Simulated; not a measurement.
# A two-dimensional sheet of BAsH₂ of the chair type: a line through a two-coordinate scan

How does the energy of a two-dimensional sheet of BAsH₂ of the chair type (4 atoms in the cell) vary with thickness: height of H3 above H4, all heights scaled alike, at lattice constant a of the sheet (both vectors scaled alike) = 3.308 Å?

Program: an electronic-structure code. Level of theory: DFT PBE+D3(BJ), scalar-relativistic, plane waves, PAW. These are calculated values, not measurements.

17 further runs of the same task are left out: 17 set aside as unsound or not needed.

## (1) The system as given

The structure is trigonal, space group P3m1 (No. 156). The conventional cell has a = 3.308 Å, b = 3.308 Å, c = 32.000 Å, α = 90.00°, β = 90.00°, γ = 120.00°. B (site symmetry 3m) has 1 H at 1.08 Å as nearest neighbours. As (site symmetry 3m) has 1 H at 1.37 Å as nearest neighbours. H (site symmetry 3m) is surrounded by 1 B at 1.08 Å. H (site symmetry 3m) is surrounded by 1 As at 1.37 Å.

Coordinates:

```xyz
4
Lattice="3.3080 0.0000 0.0000 -1.6540 2.8648 0.0000 0.0000 0.0000 32.0000" Properties=species:S:1:pos:R:3 pbc="T T T"
B     0.0000    1.9099   16.2430
As    1.6540    0.9549   15.7084
H     0.0000    1.9099   17.3237
H     1.6540    0.9549   14.3417
```

This is the geometry of the first run shown, built on a cell relaxed beforehand with the same method.

## (2) What is varied

Atoms count from 1 in the order of the input.

The lattice constant and the thickness of a sheet are varied, nothing relaxed.

First coordinate, lattice constant a of the sheet (both vectors scaled alike): 7 values from 3.127 to 3.671 Å. Second coordinate, thickness: height of H3 above H4, all heights scaled alike: 7 values from 2.982 to 3.674 Å.

Nothing else is relaxed. Points are written as (first, second).

## (3) Point (3.308 Å, 2.982 Å)

Along c the cell is not periodic, so the sheet has no images above or below.

Contents of input.yaml:

```yaml
crystal:
  lattice:
    - [3.308, 0.0, 0.0]
    - [-1.654, 2.8648120357, 0.0]
    - [0.0, 0.0, 32.0]
  atoms:
    - { symbol: B, position: [0.3333333333, 0.6666666667, 0.5075940768] }
    - { symbol: As, position: [0.6666666667, 0.3333333333, 0.4908876415] }
    - { symbol: H, position: [0.3333333333, 0.6666666667, 0.5413657191] }
    - { symbol: H, position: [0.6666666667, 0.3333333333, 0.4481782191] }
  periodic: [true, true, false]
basis:
  ecutwfc: 420
kpoints:
  mp_grid: { grid: [9, 9, 1] }
hamiltonian:
  xc: pbe
  dispersion: d3bj
scf:
  occupations: { method: gaussian, width: 0.02 }
output:
  forces: true
  stress: true
  eigenvalues: true
  write_density: true
  write_potential: true
  elf: true
  volumetric_format: npy
```

Run with:

```
$ dft run input.yaml --threads 1 --pin off --max-ram 3072MiB --backend cpu --events-out ev --progress --plain --runs-dir out
```

What it wrote:

```text
Warning: RAYON_NUM_THREADS=1 ignored (pool sized by the plan → 1); use --threads N
Engine: dft, aarch64-unknown-linux-gnu
Pseudopotentials: kind: paw
Pseudopotential: B, paw, valence charge 3, recommended cutoff 420 eV (normal), B.paw
Pseudopotential: As, paw, valence charge 15, recommended cutoff 420 eV (normal), As.paw
Pseudopotential: H, paw, valence charge 1, recommended cutoff 420 eV (normal), H.paw
Functional definition: PBE
  parameter kappa = 0.804
  parameter beta = 0.06672455060314922
  exchange = pbe_x(kappa = kappa, mu = beta*pi^2/3)
  correlation = pbe_c(beta = beta)
Crystal: 4 atoms, lattice volume = 303.258 Å³
Basis set: ecut = 420 eV, 6035 PW (Γ), exchange–correlation on 48×48×432 points (8 copies of the dense FFT grid, shifted against one another)
Bands: 14, of which v1, the nominal top of the filled ones, is band 10 counted from 1 (9 counted from 0)
Symmetry: 6 space group operations
Space group: P3m1 (ITA 156), of the structure as read, at distance tolerance 6.7e-5 Å
k-points: 12 of 81 (time reversal used)
Non-local potential: B, projectors of the file, l = 0: 2, l = 1: 2, l = 2: 1
Non-local potential: As, projectors of the file, l = 0: 2, l = 1: 2, l = 2: 3, l = 3: 1
Non-local potential: H, projectors of the file, l = 0: 2, l = 1: 1
PAW form: soft (Blöchl's): semilocal exchange-correlation on the pseudo side does not see the compensation charge
PAW one-centre angular grid: B, 110 points (default); XC on 64 Gauss nodes
PAW one-centre angular grid: As, 590 points (default); XC on 64 Gauss nodes
PAW one-centre angular grid: H, 110 points (default); XC on 64 Gauss nodes
Initial density: superposition of atomic densities (neutral atoms: chi_scale 0, normalization atom), corrected by the library's trained network
Initial wavefunctions: pseudopotential atomic-orbital guess
Functional: x = pbe(κ = 0.804, μ = 0.2195149727645171), c = pbe(β = 0.06672455060314922)
SCF iter   1: F=—  HF=-5043.726562 eV  |F-HF|=—  |Δ(HF+E_count)|=         —  Δρ=1.78e-3  dr2=8.98e-2  ethr=1.77e-3  ⟨swp⟩=11.2  Hψ=1506  notcnv=0
preconditioner: auto → none  [insulator: Δε(μ)=3.685 eV  Ē_g=11.727 eV  σ=0.020 eV  W_gap=1.00  n_scr=16 (ndim 8)  ℏωp=6.7 eV  f_vac=0.818  D(μ)=0.00/eV (n_scr^D=0)  ε∞_Penn≈1.3]
SCF iter   2: F=—  HF=-5043.726372 eV  |F-HF|=—  |Δ(HF+E_count)|=   1.90e-4  Δρ=2.34e-3  dr2=9.53e-2  ethr=4.49e-4  ⟨swp⟩=4.7  Hψ=467  notcnv=0
SCF iter   3: F=—  HF=-5043.706864 eV  |F-HF|=—  |Δ(HF+E_count)|=   1.95e-2  Δρ=6.26e-4  dr2=2.95e-3  ethr=4.49e-4  ⟨swp⟩=3.5  Hψ=502  notcnv=0
SCF iter   4: F=—  HF=-5043.707135 eV  |F-HF|=—  |Δ(HF+E_count)|=   2.71e-4  Δρ=2.03e-4  dr2=1.78e-4  ethr=1.47e-5  ⟨swp⟩=4.7  Hψ=438  notcnv=0
SCF iter   5: F=—  HF=-5043.707149 eV  |F-HF|=—  |Δ(HF+E_count)|=   1.43e-5  Δρ=6.42e-5  dr2=1.20e-5  ethr=8.89e-7  ⟨swp⟩=2.8  Hψ=350  notcnv=0
SCF iter   6: F=—  HF=-5043.707177 eV  |F-HF|=—  |Δ(HF+E_count)|=   2.76e-5  Δρ=1.88e-5  dr2=1.64e-6  ethr=5.98e-8  ⟨swp⟩=3.4  Hψ=337  notcnv=0
SCF iter   7: F=—  HF=-5043.707178 eV  |F-HF|=—  |Δ(HF+E_count)|=   1.34e-6  Δρ=5.60e-6  dr2=1.27e-7  ethr=8.20e-9  ⟨swp⟩=2.5  Hψ=274  notcnv=0
SCF iter   8: F=-5043.707178 eV  HF=-5043.707178 eV  |F-HF|=2.71e-9  |Δ(HF+E_count)|=   1.65e-7  Δρ=1.18e-6  dr2=7.92e-9  ethr=5.00e-10  ⟨swp⟩=19.4  Hψ=1543  notcnv=0
SCF 1 converged in 8 iterations: F = -5043.707178 eV  dr2 = 7.92e-9
SCF converged after 8 iterations
Free energy (F): -5043.707178 eV
Harris-Foulkes:  -5043.707178 eV  (|F-HF|=2.71e-9)
Internal energy: -5043.707178 eV  (E = F + TS)
E sigma→0 (E₀):  -5043.707178 eV
Fermi energy:    -3.031308 eV
--- Per-component energies (eV) ---
  E_band       = -504.370050
  E_kinetic    = 187.267559
  E_local      = -29407.878162  (includes V_loc(G=0)·N_el)
  E_nonlocal   = -653.623637
  E_hartree    = 14643.888470
  E_xc         = -131.696205
  E_vxc        = -143.654760  (∫ρ·V_xc dr)
  E_paw        = -1916.561538  (= ΣΔE_a)
  E_vpaw       = 225.741710  (= ΣTr[D̂ρ^β])
  E_aug_tail   = -0.002881  (compensation charges beyond the density's cutoff)
  E_ewald      = 12235.301583
  E_disp       = -0.402367  (pairwise vdW)
  E_smearing   = -0.000000  (= −TS)
  E_closure    = 0.000000  (closes the sum)
  Σ components = -5043.707178   (vs F -5043.707178, Δ=0.00e0)
--- Forces (eV/Å), atoms counted from 1 ---
  atom   1  B     -0.00000000    -0.00000000    -2.44655293
  atom   2  As     0.00000000    -0.00000000     2.59099812
  atom   3  H      0.00000000     0.00000000     3.80100271
  atom   4  H     -0.00000000    -0.00000000    -3.94541339
  max |Σ_I F_I| component: 3.45e-5 eV/Å
--- 2D stress c σ (N/m, compression-positive) ---
        4.264894       0.000000       0.000000
        0.000000       4.264894       0.000000
        0.000000       0.000000       0.000000
  P = ½ c Tr σ = 4.2649 N/m
--- Band table (eV; the first three rows and the last of 12) ---
  k-point 0: bands = ["-39.8411", "-39.7495", "-39.7495", "-39.7044", "-39.7044", "-18.8023", "-12.4025", "-7.3098", "-4.8494", "-4.8494", "-1.0893 (-1.0895°)", "-0.6259 (-0.6259°)", "-0.1969", "0.0129"]
  k-point 1: bands = ["-39.8401", "-39.7500", "-39.7495", "-39.7043", "-39.7026", "-18.6265", "-12.2915", "-7.3320", "-6.0508", "-5.2499", "-0.9665 (-0.9665°)", "-0.2351", "0.0224", "0.2207"]
  k-point 2: bands = ["-39.8377", "-39.7515", "-39.7497", "-39.7042", "-39.6979", "-18.1150", "-12.0326", "-8.2070", "-7.2853", "-6.0236", "-0.9922 (-0.9922°)", "-0.1746 (-0.1747°)", "0.6746", "0.7467"]
  k-point 11: bands = ["-39.8317", "-39.7529", "-39.7526", "-39.6971", "-39.6935", "-15.9735", "-12.6994", "-9.8901", "-9.1584", "-8.0771", "0.2823", "1.4207", "2.4454", "4.2562"]
  ° read free of the cell's end (the report's vacuum.weakly_bound_levels)
```

Run time: 15 s. Hardware: 1 thread of Arm Neoverse N1, shared host; peak memory 0.42 GiB.

This gives gap on the mesh 3.64 eV; ionisation potential 5.34 eV (top face), 4.36 eV (bottom face); electron affinity 1.70 eV (top face), 0.73 eV (bottom face).

Plane-averaged electrostatic potential energy of an electron across the slab, counted from the valence-band top:

(z (Å), V (eV)): (8.59, 4.36), (8.89, 4.36), (9.19, 4.36), (9.48, 4.36), (9.78, 4.36), (10.07, 4.36), (10.37, 4.36), (10.67, 4.36), (10.96, 4.36), (11.26, 4.36), (11.56, 4.36), (11.85, 4.36), (12.15, 4.36), (12.44, 4.35), (12.74, 4.33), (13.04, 4.29), (13.33, 4.18), (13.63, 3.92), (13.93, 3.24), (14.22, 1.34), (14.52, 0.87), (14.81, 0.00), (15.11, -2.99), (15.41, -3.64), (15.70, -4.87), (16.00, -9.07), (16.30, -10.37), (16.59, -5.03), (16.89, 0.69), (17.19, 1.62), (17.48, 2.56), (17.78, 4.41), (18.07, 4.98), (18.37, 5.20), (18.67, 5.29), (18.96, 5.32), (19.26, 5.33), (19.56, 5.33), (19.85, 5.34), (20.15, 5.34), (20.44, 5.34), (20.74, 5.34), (21.04, 5.34), (21.33, 5.34), (21.63, 5.34), (21.93, 5.34), (22.22, 5.34), (22.52, 5.34), (22.81, 5.34), (23.11, 5.34)

Density in a lattice plane of the grid's cell (edges 3.31 and 32.00 Å, at 0.333 of the third edge), which holds As and H.

Ten even steps from ' ' (0.00 e/Å³) to '@' (16.45 e/Å³):
```
            
            
            
            
            
            
            
            
            
      ..@@..
        ..  
            
            
            
            
            
            
            
            
            
```
Columns run along the first of these edges and rows up along the second, over one cell in 6 and 20 even steps from the bottom left corner. Atoms in the plane (fractional): As at (0.67, 0.49), H at (0.67, 0.45).

ELF in the same plane.

Values, 12 rows by 6 columns:
```
0.00 0.00 0.00 0.00 0.00 0.00
0.00 0.00 0.00 0.00 0.00 0.00
0.00 0.00 0.00 0.00 0.00 0.00
0.00 0.00 0.00 0.00 0.00 0.00
0.04 0.16 0.05 0.00 0.00 0.00
0.76 0.50 0.75 0.53 0.17 0.53
0.14 0.00 0.17 0.89 0.97 0.89
0.00 0.00 0.00 0.00 0.00 0.00
0.00 0.00 0.00 0.00 0.00 0.00
0.00 0.00 0.00 0.00 0.00 0.00
0.00 0.00 0.00 0.00 0.00 0.00
0.00 0.00 0.00 0.00 0.00 0.00
```
Columns run along the first of these edges and rows up along the second, over one cell in 6 and 12 even steps from the bottom left corner. Atoms in the plane (fractional): As at (0.67, 0.49), H at (0.67, 0.45).

Both are smooth fields of the valence electrons: close to the nuclei they are not physical.

Outside the cores ELF peaks at 1.00 at H; 0.90 on the B–As line, 0.8 Å from B.

## (4) Grid point (3.308 Å, 3.097 Å)

Contents of input.yaml:

```yaml
crystal:
  lattice:
    - [3.308, 0.0, 0.0]
    - [-1.654, 2.8648120357, 0.0]
    - [0.0, 0.0, 32.0]
  atoms:
    - { symbol: B, position: [0.3333333333, 0.6666666667, 0.5080885578] }
    - { symbol: As, position: [0.6666666667, 0.3333333333, 0.4907378435] }
    - { symbol: H, position: [0.3333333333, 0.6666666667, 0.5431625941] }
    - { symbol: H, position: [0.6666666667, 0.3333333333, 0.4463813441] }
  periodic: [true, true, false]
basis:
  ecutwfc: 420
kpoints:
  mp_grid: { grid: [9, 9, 1] }
hamiltonian:
  xc: pbe
  dispersion: d3bj
scf:
  occupations: { method: gaussian, width: 0.02 }
output:
  forces: true
  stress: true
  eigenvalues: true
```

Run with:

```
$ dft run input.yaml --threads 1 --pin off --max-ram 3072MiB --backend cpu --events-out ev --progress --plain --runs-dir out
```

What it wrote:

```text
[... 35 lines left out ...]
SCF 1 converged in 7 iterations: F = -5044.020278 eV  dr2 = 8.76e-8
SCF converged after 7 iterations
Free energy (F): -5044.020278 eV
Harris-Foulkes:  -5044.020278 eV  (|F-HF|=1.46e-7)
Internal energy: -5044.020278 eV  (E = F + TS)
E sigma→0 (E₀):  -5044.020278 eV
Fermi energy:    -3.046275 eV
--- Per-component energies (eV) ---
  E_band       = -504.508134
  E_kinetic    = 185.082042
  E_local      = -29351.003600  (includes V_loc(G=0)·N_el)
  E_nonlocal   = -653.928327
  E_hartree    = 14616.202534
  E_xc         = -130.981847
  E_vxc        = -142.740625  (∫ρ·V_xc dr)
  E_paw        = -1916.532091  (= ΣΔE_a)
  E_vpaw       = 225.687303  (= ΣTr[D̂ρ^β])
  E_aug_tail   = -0.002723  (compensation charges beyond the density's cutoff)
  E_ewald      = 12207.543816
  E_disp       = -0.400081  (pairwise vdW)
  E_smearing   = -0.000000  (= −TS)
  E_closure    = -0.000000  (closes the sum)
  Σ components = -5044.020278   (vs F -5044.020278, Δ=0.00e0)
--- Forces (eV/Å), atoms counted from 1 ---
  atom   1  B      0.00000000    -0.00000000    -1.29172394
  atom   2  As     0.00000000    -0.00000000     1.32694828
  atom   3  H      0.00000000     0.00000000     2.27962301
  atom   4  H     -0.00000000    -0.00000000    -2.31506560
  max |Σ_I F_I| component: 2.18e-4 eV/Å
--- 2D stress c σ (N/m, compression-positive) ---
        3.979943       0.000000       0.000000
        0.000000       3.979943       0.000000
        0.000000       0.000000       0.000000
  P = ½ c Tr σ = 3.9799 N/m
--- Band table (eV; the first three rows and the last of 12) ---
  k-point 0: bands = ["-39.8870", "-39.8120", "-39.8120", "-39.7651", "-39.7651", "-18.7383", "-12.2644", "-7.4101", "-4.8425", "-4.8425", "-1.1643 (-1.1644°)", "-0.6095 (-0.6100°)", "-0.2048", "0.0092"]
  k-point 1: bands = ["-39.8861", "-39.8126", "-39.8120", "-39.7651", "-39.7633", "-18.5611", "-12.1497", "-7.4160", "-6.0487", "-5.2434", "-1.0305 (-1.0306°)", "-0.2622 (-0.2657°?)", "0.0020", "0.2269"]
  k-point 2: bands = ["-39.8836", "-39.8140", "-39.8123", "-39.7650", "-39.7587", "-18.0445", "-11.8792", "-8.2119", "-7.3371", "-6.0172", "-1.0354 (-1.0354°)", "-0.2427 (-0.2428°)", "0.6528", "0.7242"]
  k-point 11: bands = ["-39.8776", "-39.8154", "-39.8151", "-39.7580", "-39.7543", "-15.8570", "-12.6218", "-9.8916", "-9.1042", "-8.0475", "0.1835", "1.0475", "2.2542", "4.1686"]
  ° read free of the cell's end (the report's vacuum.weakly_bound_levels)
  °? not known for the slab's own: over its row's bound_up_to_ev there, or no deeper under its free states than its continued_xc_part_ev in size
```

Run time: 9.8 s. Hardware: 1 thread of Arm Neoverse N1, shared host; peak memory 0.41 GiB.

This gives gap on the mesh 3.59 eV; ionisation potential 5.33 eV (top face), 4.36 eV (bottom face); electron affinity 1.74 eV (top face), 0.76 eV (bottom face).

## (5) The run at (3.308 Å, 3.213 Å)

Contents of input.yaml:

```yaml
crystal:
  lattice:
    - [3.308, 0.0, 0.0]
    - [-1.654, 2.8648120357, 0.0]
    - [0.0, 0.0, 32.0]
  atoms:
    - { symbol: B, position: [0.3333333333, 0.6666666667, 0.5085873387] }
    - { symbol: As, position: [0.6666666667, 0.3333333333, 0.4905867429] }
    - { symbol: H, position: [0.3333333333, 0.6666666667, 0.5449750941] }
    - { symbol: H, position: [0.6666666667, 0.3333333333, 0.4445688441] }
  periodic: [true, true, false]
basis:
  ecutwfc: 420
kpoints:
  mp_grid: { grid: [9, 9, 1] }
hamiltonian:
  xc: pbe
  dispersion: d3bj
scf:
  occupations: { method: gaussian, width: 0.02 }
output:
  forces: true
  stress: true
  eigenvalues: true
```

Run with:

```
$ dft run input.yaml --threads 1 --pin off --max-ram 3072MiB --backend cpu --events-out ev --progress --plain --runs-dir out
```

What it wrote:

```text
Warning: RAYON_NUM_THREADS=1 ignored (pool sized by the plan → 1); use --threads N
[... 10 set-up lines as earlier in the session ...]
Crystal: 4 atoms, lattice volume = 303.258 Å³
Basis set: ecut = 420 eV, 6035 PW (Γ), exchange–correlation on 48×48×432 points (8 copies of the dense FFT grid, shifted against one another)
Bands: 14, of which v1, the nominal top of the filled ones, is band 10 counted from 1 (9 counted from 0)
[... 2 set-up lines as earlier in the session ...]
k-points: 12 of 81 (time reversal used)
[... 10 set-up lines as earlier in the session ...]
SCF iter   1: F=—  HF=-5044.208829 eV  |F-HF|=—  |Δ(HF+E_count)|=         —  Δρ=1.63e-3  dr2=8.33e-2  ethr=1.77e-3  ⟨swp⟩=10.7  Hψ=1466  notcnv=0
preconditioner: auto → none  [insulator: Δε(μ)=3.615 eV  Ē_g=11.384 eV  σ=0.020 eV  W_gap=1.00  n_scr=16 (ndim 8)  ℏωp=6.7 eV  f_vac=0.814  D(μ)=0.00/eV (n_scr^D=0)  ε∞_Penn≈1.4]
SCF iter   2: F=—  HF=-5044.216133 eV  |F-HF|=—  |Δ(HF+E_count)|=   7.30e-3  Δρ=2.59e-3  dr2=1.23e-1  ethr=4.16e-4  ⟨swp⟩=5.0  Hψ=488  notcnv=0
SCF iter   3: F=—  HF=-5044.192390 eV  |F-HF|=—  |Δ(HF+E_count)|=   2.37e-2  Δρ=7.37e-4  dr2=2.73e-3  ethr=4.16e-4  ⟨swp⟩=3.6  Hψ=477  notcnv=0
SCF iter   4: F=—  HF=-5044.192793 eV  |F-HF|=—  |Δ(HF+E_count)|=   4.03e-4  Δρ=1.75e-4  dr2=1.24e-4  ethr=1.37e-5  ⟨swp⟩=4.9  Hψ=466  notcnv=0
SCF iter   5: F=—  HF=-5044.192787 eV  |F-HF|=—  |Δ(HF+E_count)|=   5.34e-6  Δρ=5.81e-5  dr2=9.14e-6  ethr=6.21e-7  ⟨swp⟩=2.8  Hψ=356  notcnv=0
SCF iter   6: F=—  HF=-5044.192811 eV  |F-HF|=—  |Δ(HF+E_count)|=   2.37e-5  Δρ=1.79e-5  dr2=1.17e-6  ethr=4.57e-8  ⟨swp⟩=2.9  Hψ=316  notcnv=0
SCF iter   7: F=-5044.192813 eV  HF=-5044.192813 eV  |F-HF|=2.22e-7  |Δ(HF+E_count)|=   2.04e-6  Δρ=5.07e-6  dr2=6.98e-8  ethr=5.00e-10  ⟨swp⟩=10.8  Hψ=1119  notcnv=0
SCF 1 converged in 7 iterations: F = -5044.192813 eV  dr2 = 6.98e-8
SCF converged after 7 iterations
Free energy (F): -5044.192813 eV
Harris-Foulkes:  -5044.192813 eV  (|F-HF|=2.22e-7)
Internal energy: -5044.192813 eV  (E = F + TS)
E sigma→0 (E₀):  -5044.192813 eV
Fermi energy:    -3.072056 eV
--- Per-component energies (eV) ---
  E_band       = -504.673264
  E_kinetic    = 183.028277
  E_local      = -29293.818594  (includes V_loc(G=0)·N_el)
  E_nonlocal   = -654.199825
  E_hartree    = 14588.262413
  E_xc         = -130.289929
  E_vxc        = -141.851857  (∫ρ·V_xc dr)
  E_paw        = -1916.491496  (= ΣΔE_a)
  E_vpaw       = 225.655132  (= ΣTr[D̂ρ^β])
  E_aug_tail   = -0.002598  (compensation charges beyond the density's cutoff)
  E_ewald      = 12179.716720
  E_disp       = -0.397781  (pairwise vdW)
  E_smearing   = -0.000000  (= −TS)
  E_closure    = -0.000000  (closes the sum)
  Σ components = -5044.192813   (vs F -5044.192813, Δ=0.00e0)
--- Forces (eV/Å), atoms counted from 1 ---
  atom   1  B      0.00000000    -0.00000000    -0.39854858
  atom   2  As     0.00000000    -0.00000000     0.39445905
  atom   3  H      0.00000000     0.00000000     1.02288880
  atom   4  H     -0.00000000    -0.00000000    -1.01903286
  max |Σ_I F_I| component: 2.34e-4 eV/Å
--- 2D stress c σ (N/m, compression-positive) ---
        3.714813       0.000000       0.000000
        0.000000       3.714813       0.000000
        0.000000       0.000000       0.000000
  P = ½ c Tr σ = 3.7148 N/m
--- Band table (eV; the first three rows and the last of 12) ---
  k-point 0: bands = ["-39.9406", "-39.8777", "-39.8777", "-39.8277", "-39.8277", "-18.6819", "-12.1261", "-7.4994", "-4.8342", "-4.8342", "-1.2710 (-1.2710°)", "-0.5988 (-0.6005°)", "-0.2036", "0.0135"]
  k-point 1: bands = ["-39.9396", "-39.8783", "-39.8778", "-39.8277", "-39.8259", "-18.5033", "-12.0077", "-7.4904", "-6.0448", "-5.2355", "-1.1228 (-1.1229°)", "-0.2960 (-0.2979°?)", "-0.0130", "0.2359"]
  k-point 2: bands = ["-39.9371", "-39.8798", "-39.8780", "-39.8275", "-39.8213", "-17.9823", "-11.7260", "-8.2137", "-7.3814", "-6.0093", "-1.0906 (-1.0906°)", "-0.3255 (-0.3255°)", "0.6148", "0.7163"]
  k-point 11: bands = ["-39.9310", "-39.8812", "-39.8809", "-39.8206", "-39.8170", "-15.7531", "-12.5496", "-9.8912", "-9.0367", "-8.0101", "0.0892", "0.6643", "2.0622", "4.0803"]
  ° read free of the cell's end (the report's vacuum.weakly_bound_levels)
  °? not known for the slab's own: over its row's bound_up_to_ev there, or no deeper under its free states than its continued_xc_part_ev in size
```

Wall time 10 s (1 thread of Arm Neoverse N1, shared host); peak memory 0.41 GiB.

This gives gap on the mesh 3.52 eV; ionisation potential 5.32 eV (top face), 4.35 eV (bottom face); electron affinity 1.79 eV (top face), 0.83 eV (bottom face).

(Continued in part 2 of 2.)
